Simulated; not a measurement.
# SiGe: the cost of one run

Computed with an electronic-structure code (DFT PBE, scalar-relativistic, plane waves, PAW, unless a step's input says otherwise).

## Step 1: Starting point

The structure is orthorhombic, space group Fmmm (No. 69). The conventional cell has a = 5.369 Å, b = 5.711 Å, c = 6.095 Å, α = 90.00°, β = 90.00°, γ = 90.00°. Si (site symmetry mmm) has 6 Ge at 2.68 to 3.05 Å as nearest neighbours. Around Ge (site symmetry mmm) lie 6 Si at 2.68 to 3.05 Å.

Coordinates:

```cif
data_structure
_symmetry_space_group_name_H-M 'Fmmm'
_symmetry_Int_Tables_number 69
_cell_length_a 5.3691
_cell_length_b 5.7106
_cell_length_c 6.0949
_cell_angle_alpha 90.000
_cell_angle_beta 90.000
_cell_angle_gamma 90.000
_cell_volume 186.88
loop_
_atom_site_label
_atom_site_type_symbol
_atom_site_symmetry_multiplicity
_atom_site_Wyckoff_symbol
_atom_site_fract_x
_atom_site_fract_y
_atom_site_fract_z
_atom_site_occupancy
Si1 Si 4 a 0.00000 0.00000 0.00000 1
Ge1 Ge 4 b 0.50000 0.00000 0.00000 1
```

This is candidate A: HCl type (Fmmm, No. 69).

(A quick probe on a coarse mesh, which set the mesh and smearing, is not shown.)

## Step 3: Rough relaxation on the coarse mesh (candidate A)

Input file input.yaml:

```yaml
crystal:
  lattice:
    - [0.0, 2.8553218801, 3.0474556889]
    - [2.6845362723, 0.0, 3.0474556889]
    - [2.6845362723, 2.8553218801, 0.0]
  atoms:
    - { symbol: Si, position: [0.0, 0.0, 0.0] }
    - { symbol: Ge, position: [0.5, 0.5, 0.5] }
basis:
  ecutwfc: 420
kpoints:
  mp_grid: { grid: [6, 6, 6] }
hamiltonian:
  xc: pbe
scf:
  occupations: { method: gaussian, width: 0.1 }
  lower_state_search: "off"
output:
  forces: true
  stress: true
  eigenvalues: true
relax:
  adjacent_minimum: "off"
  f_tol: 0.04
  max_steps: 70
  cell: { stress_tol: 0.4 }
```

On the command line:

```console
dft run input.yaml --threads 1 --pin off --max-ram 2560MiB --backend cpu --events-out ev --progress --plain --runs-dir out
```

What time and memory should one allow on 1 thread of Intel Xeon 6975P-C (Granite Rapids), shared host?

About 7.5 s, with a peak of 0.37 GiB.
